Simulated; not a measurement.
# Cu2O: the cost of one run

Program: an electronic-structure code. Level of theory: DFT r²SCAN, scalar-relativistic, plane waves, PAW. These are calculated values, not measurements.

The COD entry's cell or inner coordinates are ideal or old and differ from later refinements, so a difference from it is no clean test against experiment.

1 further run of the same task is left out (it didn't finish). Runs told in other sessions of the task aren't counted.

## 1. The system as given

The structure is cubic, space group Pn-3m (No. 224). Conventional cell: a = 4.246 Å, b = 4.246 Å, c = 4.246 Å, α = 90.00°, β = 90.00°, γ = 90.00°. Cu (site symmetry -3m) has 2 O at 1.84 Å in its first shell of neighbours. O (site symmetry -43m) is surrounded by 4 Cu at 1.84 Å.

Coordinates:

```cif
data_structure
_symmetry_space_group_name_H-M 'Pn-3m:1'
_symmetry_Int_Tables_number 224
_cell_length_a 4.2457
_cell_length_b 4.2457
_cell_length_c 4.2457
_cell_angle_alpha 90.000
_cell_angle_beta 90.000
_cell_angle_gamma 90.000
_cell_volume 76.53
loop_
_atom_site_label
_atom_site_type_symbol
_atom_site_symmetry_multiplicity
_atom_site_Wyckoff_symbol
_atom_site_fract_x
_atom_site_fract_y
_atom_site_fract_z
_atom_site_occupancy
Cu1 Cu 4 b 0.25000 0.25000 0.25000 1
O1 O 2 a 0.00000 0.00000 0.00000 1
```

An earlier run at r²SCAN left this cell at 12.755 Å³/atom and 0.00 GPa (8×8×8 mesh).

The changes: atom 2 (Cu) moved 0.05 Å along y; strain e3 = +0.02, atoms carried along; all atoms moved at random (σ = 0.1 Å), cell strained at random (1 %).

## 2. Atom 2 (Cu) moved 0.05 Å along y

input.yaml

```yaml
crystal:
  lattice:
    - [4.2456863427, 0.0, 0.0]
    - [0.0, 4.2456863427, 0.0]
    - [0.0, 0.0, 4.2456863427]
  atoms:
    - { symbol: Cu, position: [0.25, 0.25, 0.25] }
    - { symbol: Cu, position: [0.25, 0.7617766589, 0.75] }
    - { symbol: Cu, position: [0.75, 0.75, 0.25] }
    - { symbol: Cu, position: [0.75, 0.25, 0.75] }
    - { symbol: O, position: [0.0, 0.0, 0.0] }
    - { symbol: O, position: [0.5, 0.5, 0.5] }
basis:
  ecutwfc: 500
  ecutrho_ratio: 4
kpoints:
  mp_grid: { grid: [8, 8, 8] }
hamiltonian:
  xc: r2scan
scf:
  occupations: { method: gaussian, width: 0.05 }
output:
  forces: true
  stress: true
  eigenvalues: true
  write_density: true
  write_potential: true
  elf: true
  volumetric_format: npy
```

Launch:

```bash
$ dft run input.yaml --threads 4 --pin off --max-ram 7168MiB --backend cpu --events-out ev --progress --plain --runs-dir out
```

**Question.** How long does this run take on 4 threads of Intel Xeon 6975P-C (Granite Rapids), shared host, and how much memory does it need?

About 17 s, with a peak of 0.91 GiB.
